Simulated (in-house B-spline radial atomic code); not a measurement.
# Excited states and polarisability of Lv⁸⁰⁺ by several methods

Aim: excitation energies, oscillator strengths, polarisability and C6 of Lv⁸⁰⁺ by linear response on several mean fields, with the cost of each.

The numbers are computed with in-house B-spline radial atomic code version 1 (linear response of a closed shell, each method with its own adiabatic kernel; spin-free one-electron X2C, finite nucleus; B-spline basis; no spin-orbit coupling, no double excitations; only terms of natural parity, (−1)^L, with L up to 3 are computed), except any that are marked as measured or tabulated.

## (1) Starting point

```
element       : livermorium (Z = 116)
charge        : +80
configuration : [Ar] 3d10 4s2 4p6 (from the isoelectronic series)
runs          : TDHF; PBE; RPBE; LDA (VWN5); BHandHLYP; BSE on G0W0@HF
```

The outer shells:

Lv⁸⁰⁺
```
[Ar] core
3d [↑↓][↑↓][↑↓][↑↓][↑↓]
4s [↑↓]
4p [↑↓][↑↓][↑↓]
```

Rows of excitations, here in order of energy, give L, multiplicity, 0 for full response or 1 for Tamm-Dancoff, hole, particle, weight of that channel, energy (hartree) and multipole strength; threshold is minus the highest occupied level of the method. polarisability lists the dipole (1), quadrupole (2) and octupole (3) values; f_sum adds the dipole strengths of the shells that respond, at most the outer three principal shells; real and imaginary give α at real and imaginary frequencies.

## (2) TDHF

Settings of the run:

```ini
Z = 116
electrons = 36.0
configuration = [Ar] 3d10 4s2 4p6
hamiltonian = x2c
method = hf
box_radius = 1.79
rms_radius = 6.122588435307758
intervals = 61
```

On the command line:

```bash
$ python run_td.py task.json out
```

One command runs all members of the session, one after another, from task.json.

Main fields of the result record, rounded:

```text
{
  "status": "converged",
  "c6 [hartree bohr^6]": 0.0004713226,
  "f_sum": 32.3596,
  "imaginary [hartree, bohr^3]": {
    "u": [0.0, 21.9, 51.0, 87.5, 146.0, 219.0, 328.0, 510.0, 729.0, 1090.0, 1820.0, 3640.0],
    "alpha": [0.00418585, 0.00287996, 0.00137448, 0.000745294, 0.000414819, 0.000256645, 0.000151557, 7.89331e-05, 4.41019e-05, 2.19472e-05, 8.63216e-06, 2.31955e-06]
  },
  "real [hartree, bohr^3]": {"omega": [2.98, 7.45, 11.9, 16.4, 20.9, 23.9, 26.8], "alpha": [0.00422332, 0.00443302, 0.00488864, 0.00579314, 0.00775994, 0.0108279, 0.0197036]},
  "excitations": [
    [1, 3, 0, "4p", "4d", 1.0, 26.639, 0.0],
    [1, 3, 1, "4p", "4d", 1.0, 26.647, 0.0],
    [3, 3, 0, "4p", "4d", 1.0, 26.901, 0.0],
    [3, 3, 1, "4p", "4d", 1.0, 26.9252, 0.0],
    [3, 1, 0, "4p", "4d", 1.0, 27.532, 0.0044909],
    [3, 1, 1, "4p", "4d", 1.0, 27.5379, 0.0044506],
    [1, 1, 0, "4p", "4d", 0.999, 29.8181, 3.2774],
    [1, 1, 1, "4p", "4d", 1.0, 29.9884, 3.6651],
    [2, 3, 0, "4p", "4f", 0.998, 44.6261, 0.0],
    [2, 3, 1, "4p", "4f", 0.998, 44.6288, 0.0],
    [2, 1, 0, "4p", "4f", 1.0, 45.7746, 0.13238],
    [2, 1, 1, "4p", "4f", 1.0, 45.7895, 0.13662],
    [2, 3, 0, "4s", "4d", 0.998, 68.3657, 0.0],
    [2, 3, 1, "4s", "4d", 0.998, 68.3688, 0.0],
    [2, 1, 0, "4s", "4d", 1.0, 69.1422, 0.12628],
    [2, 1, 1, "4s", "4d", 1.0, 69.1514, 0.1298],
    [3, 3, 0, "4s", "4f", 0.999, 86.221, 0.0],
    [3, 3, 1, "4s", "4f", 0.999, 86.2236, 0.0],
    [3, 1, 0, "4s", "4f", 1.0, 86.682, 0.0056791],
    [3, 1, 1, "4s", "4f", 1.0, 86.6837, 0.0057485],
    "... 76 more rows left out ..."
  ],
  "polarisability [au]": {"1": 0.00418585, "2": 0.0001263477, "3": 1.109349e-05},
  "threshold [hartree]": 266.131,
  "highest [hartree]": ["4p", -266.131],
  "lowest_empty [hartree]": -234.9845,
  "responding_from_n": 2,
  "orbital_gaps [hartree]": {"4p-5s": 90.03659, "4p-5p": 108.5708, "4p-4d": 31.14656, "4p-4f": 49.25669}
}
```

It took 2.2 s on 1 thread of Arm Neoverse N1, shared host; peak memory 0.13 GiB.

Lowest ¹P state: 4p→4d ¹P at 811.39 eV, oscillator strength 3.28. Without spin-orbit coupling the levels of so heavy an atom are a model. α = 0.004186 bohr³.

The same in eV, as far as full and Tamm-Dancoff orders agree and the box is not felt:

```
   state  weight  full (eV)  Tamm-Dancoff (eV)     f
4p→4d ³P    1.00     724.88             725.10     -
4p→4d ³F    1.00     732.01             732.67     -
4p→4d ¹F    1.00     749.18             749.35     -
4p→4d ¹P    1.00     811.39             816.03  3.28
4p→4f ³D    1.00     1214.3             1214.4     -
4p→4f ¹D    1.00     1245.6             1246.0     -
4s→4d ³D    1.00     1860.3             1860.4     -
4s→4d ¹D    1.00     1881.5             1881.7     -
4s→4f ³F    1.00     2346.2             2346.3     -
4s→4f ¹F    1.00     2358.7             2358.8     -
4p→5s ³P    1.00     2366.2             2366.2     -
4p→5s ¹P    1.00     2372.8             2372.8  1.23
4p→5p ³S    1.00     2862.7             2862.7     -
4p→5p ³D    1.00     2874.1             2874.1     -
```

## (3) PBE

The settings differ from step 2 so:

```diff
@@ -4,3 +4,3 @@
 hamiltonian = x2c
-method = hf
+method = pbe,pbe
 box_radius = 1.79
```

Main fields:

```text
{
  "status": "converged",
  "c6 [hartree bohr^6]": 0.0004696599,
  "f_sum": 32.3593,
  "excitations": [
    [1, 3, 0, "4p", "4d", 1.0, 26.6544, 0.0],
    [1, 3, 1, "4p", "4d", 1.0, 26.6599, 0.0],
    [3, 3, 0, "4p", "4d", 1.0, 26.7756, 0.0],
    [3, 3, 1, "4p", "4d", 1.0, 26.7811, 0.0],
    [3, 1, 0, "4p", "4d", 1.0, 27.3739, 0.0042809],
    [3, 1, 1, "4p", "4d", 1.0, 27.3762, 0.0043368],
    [1, 1, 0, "4p", "4d", 0.999, 29.8019, 3.2625],
    [1, 1, 1, "4p", "4d", 1.0, 29.9767, 3.6556],
    [2, 3, 0, "4p", "4f", 1.0, 44.0763, 0.0],
    [2, 3, 1, "4p", "4f", 1.0, 44.0799, 0.0],
    [2, 1, 0, "4p", "4f", 0.999, 45.1708, 0.1255],
    [2, 1, 1, "4p", "4f", 0.999, 45.1816, 0.12896],
    [2, 3, 0, "4s", "4d", 1.0, 67.173, 0.0],
    [2, 3, 1, "4s", "4d", 1.0, 67.1748, 0.0],
    [2, 1, 0, "4s", "4d", 1.0, 67.983, 0.13155],
    [2, 1, 1, "4s", "4d", 0.999, 67.9922, 0.13507],
    "... 80 more rows left out ..."
  ],
  "polarisability [au]": {"1": 0.004176517, "2": 0.0001269425, "3": 1.094093e-05},
  "threshold [hartree]": 264.2197,
  "highest [hartree]": ["4p", -264.2197],
  "lowest_empty [hartree]": -237.0464,
  "orbital_gaps [hartree]": {"4p-5s": 86.49818, "4p-5p": 105.1378, "4p-4d": 27.17334, "4p-4f": 44.50061}
}
```

Run time: 1.8 s. Hardware: 1 thread of Arm Neoverse N1, shared host; peak memory 0.14 GiB.

The first dipole-allowed state is 4p→4d ¹P, 810.95 eV (f = 3.26). Without spin-orbit coupling the levels of so heavy an atom are a model. α = 0.004177 bohr³.

## (4) RPBE

The settings differ from step 3 so:

```diff
@@ -4,3 +4,3 @@
 hamiltonian = x2c
-method = pbe,pbe
+method = rpbe,pbe
 box_radius = 1.79
```

Main fields:

```text
{
  "status": "converged",
  "c6 [hartree bohr^6]": 0.0004700236,
  "f_sum": 32.3592,
  "excitations": [
    [1, 3, 0, "4p", "4d", 1.0, 26.6441, 0.0],
    [1, 3, 1, "4p", "4d", 1.0, 26.6501, 0.0],
    [3, 3, 0, "4p", "4d", 1.0, 26.7618, 0.0],
    [3, 3, 1, "4p", "4d", 1.0, 26.7677, 0.0],
    [3, 1, 0, "4p", "4d", 1.0, 27.3613, 0.0042858],
    [3, 1, 1, "4p", "4d", 1.0, 27.3634, 0.0043374],
    [1, 1, 0, "4p", "4d", 0.999, 29.7935, 3.2627],
    [1, 1, 1, "4p", "4d", 1.0, 29.9671, 3.6543],
    [2, 3, 0, "4p", "4f", 1.0, 44.0692, 0.0],
    [2, 3, 1, "4p", "4f", 1.0, 44.0731, 0.0],
    [2, 1, 0, "4p", "4f", 0.999, 45.1656, 0.12563],
    [2, 1, 1, "4p", "4f", 0.999, 45.176, 0.12905],
    "... 84 more rows left out ..."
  ],
  "polarisability [au]": {"1": 0.0041789, "2": 0.0001269906, "3": 1.095301e-05},
  "threshold [hartree]": 264.2224,
  "highest [hartree]": ["4p", -264.2224],
  "lowest_empty [hartree]": -237.0453,
  "orbital_gaps [hartree]": {"4p-5s": 86.48204, "4p-5p": 105.1016, "4p-4d": 27.17714, "4p-4f": 44.50904}
}
```

It took 1.8 s on 1 thread of Arm Neoverse N1, shared host; peak memory 0.15 GiB.

The first dipole-allowed state is 4p→4d ¹P, 810.72 eV (f = 3.26). Without spin-orbit coupling the levels of so heavy an atom are a model. α = 0.004179 bohr³.

## (5) LDA (VWN5)

The settings differ from step 4 so:

```diff
@@ -4,3 +4,3 @@
 hamiltonian = x2c
-method = rpbe,pbe
+method = lda,vwn
 box_radius = 1.79
```

Main fields:

```text
{
  "status": "converged",
  "c6 [hartree bohr^6]": 0.0004681998,
  "f_sum": 32.361,
  "excitations": [
    [1, 3, 0, "4p", "4d", 1.0, 26.6761, 0.0],
    [1, 3, 1, "4p", "4d", 1.0, 26.6801, 0.0],
    [3, 3, 0, "4p", "4d", 1.0, 26.8324, 0.0],
    [3, 3, 1, "4p", "4d", 1.0, 26.8352, 0.0],
    [3, 1, 0, "4p", "4d", 1.0, 27.4116, 0.0042489],
    [3, 1, 1, "4p", "4d", 1.0, 27.4153, 0.0043268],
    [1, 1, 0, "4p", "4d", 0.999, 29.807, 3.2569],
    [1, 1, 1, "4p", "4d", 1.0, 29.9875, 3.657],
    [2, 3, 0, "4p", "4f", 1.0, 44.0939, 0.0],
    [2, 3, 1, "4p", "4f", 1.0, 44.0962, 0.0],
    [2, 1, 0, "4p", "4f", 0.999, 45.1702, 0.12472],
    [2, 1, 1, "4p", "4f", 0.999, 45.1828, 0.12842],
    [2, 3, 0, "4s", "4d", 1.0, 67.0785, 0.0],
    [2, 3, 1, "4s", "4d", 1.0, 67.0797, 0.0],
    [2, 1, 0, "4s", "4d", 0.999, 67.8848, 0.13209],
    [2, 1, 1, "4s", "4d", 0.999, 67.8952, 0.13589],
    "... 80 more rows left out ..."
  ],
  "polarisability [au]": {"1": 0.004168809, "2": 0.0001267653, "3": 1.088352e-05},
  "threshold [hartree]": 264.1867,
  "highest [hartree]": ["4p", -264.1867],
  "lowest_empty [hartree]": -237.0675,
  "orbital_gaps [hartree]": {"4p-5s": 86.59002, "4p-5p": 105.2375, "4p-4d": 27.11915, "4p-4f": 44.43356}
}
```

It took 1.6 s on 1 thread of Arm Neoverse N1, shared host; peak memory 0.15 GiB.

The first dipole-allowed state is 4p→4d ¹P, 811.09 eV (f = 3.26). Without spin-orbit coupling the levels of so heavy an atom are a model. α = 0.004169 bohr³.

## (6) BHandHLYP

The settings differ from step 5 so:

```diff
@@ -4,3 +4,3 @@
 hamiltonian = x2c
-method = lda,vwn
+method = bhandhlyp
 box_radius = 1.79
```

Main fields:

```text
{
  "status": "converged",
  "c6 [hartree bohr^6]": 0.0004702017,
  "f_sum": 32.3594,
  "excitations": [
    [1, 3, 0, "4p", "4d", 1.0, 26.6359, 0.0],
    [1, 3, 1, "4p", "4d", 1.0, 26.6426, 0.0],
    [3, 3, 0, "4p", "4d", 1.0, 26.8323, 0.0],
    [3, 3, 1, "4p", "4d", 1.0, 26.8451, 0.0],
    [3, 1, 0, "4p", "4d", 1.0, 27.4564, 0.0043839],
    [3, 1, 1, "4p", "4d", 1.0, 27.4584, 0.0043936],
    [1, 1, 0, "4p", "4d", 0.999, 29.8157, 3.2695],
    [1, 1, 1, "4p", "4d", 1.0, 29.9888, 3.661],
    [2, 3, 0, "4p", "4f", 0.999, 44.3494, 0.0],
    [2, 3, 1, "4p", "4f", 0.999, 44.3523, 0.0],
    [2, 1, 0, "4p", "4f", 1.0, 45.4784, 0.12891],
    [2, 1, 1, "4p", "4f", 1.0, 45.4912, 0.13278],
    [2, 3, 0, "4s", "4d", 0.999, 67.7666, 0.0],
    [2, 3, 1, "4s", "4d", 0.999, 67.7688, 0.0],
    [2, 1, 0, "4s", "4d", 1.0, 68.5633, 0.12891],
    [2, 1, 1, "4s", "4d", 1.0, 68.5724, 0.13246],
    "... 80 more rows left out ..."
  ],
  "polarisability [au]": {"1": 0.004179351, "2": 0.0001266178, "3": 1.101481e-05},
  "threshold [hartree]": 265.2063,
  "highest [hartree]": ["4p", -265.2063],
  "lowest_empty [hartree]": -236.0469,
  "orbital_gaps [hartree]": {"4p-5s": 88.12046, "4p-5p": 106.5232, "4p-4d": 29.15932, "4p-4f": 46.87641}
}
```

It took 2.6 s on 1 thread of Arm Neoverse N1, shared host; peak memory 0.15 GiB.

Lowest ¹P state: 4p→4d ¹P at 811.33 eV, oscillator strength 3.27. Without spin-orbit coupling the levels of so heavy an atom are a model. α = 0.004179 bohr³.

## (7) BSE on G0W0@HF

The settings differ from step 6 so:

```diff
@@ -4,3 +4,3 @@
 hamiltonian = x2c
-method = bhandhlyp
+method = bse
 box_radius = 1.79
```

Main fields:

```text
{
  "status": "converged",
  "c6 [hartree bohr^6]": 0.0004694857,
  "f_sum": 32.3877,
  "excitations": [
    [1, 3, 0, "4p", "4d", 1.0, 26.6769, 0.0],
    [1, 3, 1, "4p", "4d", 1.0, 26.6834, 0.0],
    [3, 3, 0, "4p", "4d", 1.0, 26.9291, 0.0],
    [3, 3, 1, "4p", "4d", 1.0, 26.9453, 0.0],
    [3, 1, 0, "4p", "4d", 1.0, 27.5512, 0.004441],
    [3, 1, 1, "4p", "4d", 1.0, 27.5546, 0.0044354],
    [1, 1, 0, "4p", "4d", 0.999, 29.8488, 3.276],
    [1, 1, 1, "4p", "4d", 1.0, 30.0245, 3.6713],
    "... 88 more rows left out ..."
  ],
  "polarisability [au]": {"1": 0.004175385, "2": 0.000126203, "3": 1.101762e-05},
  "threshold [hartree]": 266.2119,
  "highest [hartree]": ["4p", -266.131],
  "lowest_empty [hartree]": -234.9845,
  "orbital_gaps [hartree]": {"4p-5s": 90.03659, "4p-5p": 108.5708, "4p-4d": 31.14656, "4p-4f": 49.25669}
}
```

Run time: 2.8 s. Hardware: 1 thread of Arm Neoverse N1, shared host; peak memory 0.15 GiB.

Lowest ¹P state: 4p→4d ¹P at 812.23 eV, oscillator strength 3.28. Without spin-orbit coupling the levels of so heavy an atom are a model. α = 0.004175 bohr³.

## (8) Results

| run | threshold (eV) | 4p→4d ¹P (eV) | 4p→4d ³P, Tamm-Dancoff (eV) | α (bohr³) | C6 (hartree bohr⁶) | time |
| --- | --- | --- | --- | --- | --- | --- |
| TDHF | 7241.8 | 811.39 | 725.10 | 0.004186 | 0.0004713 | 2.2 s |
| PBE | 7189.8 | 810.95 | 725.45 | 0.004177 | 0.0004697 | 1.8 s |
| RPBE | 7189.9 | 810.72 | 725.18 | 0.004179 | 0.0004700 | 1.8 s |
| LDA (VWN5) | 7188.9 | 811.09 | 726.00 | 0.004169 | 0.0004682 | 1.6 s |
| BHandHLYP | 7216.6 | 811.33 | 724.98 | 0.004179 | 0.0004702 | 2.6 s |
| BSE on G0W0@HF | 7244.0 | 812.23 | 726.09 | 0.004175 | 0.0004695 | 2.8 s |

What this shows: α runs from 0.00417 (LDA (VWN5)) to 0.00419 bohr³ (TDHF). The semilocal functionals put the threshold at 7188.9 to 7189.9 eV, under Hartree-Fock's 7241.8 eV, through self-interaction. In this BSE only levels near the gap carry their own quasi-particle shift; deeper ones move rigidly and higher empty ones not at all. The dearest run, BSE on G0W0@HF, took 1.7 times as long as LDA (VWN5). Spin-orbit coupling, absent here, splits and mixes these terms strongly in an ion this highly charged, so they need not match single real levels.
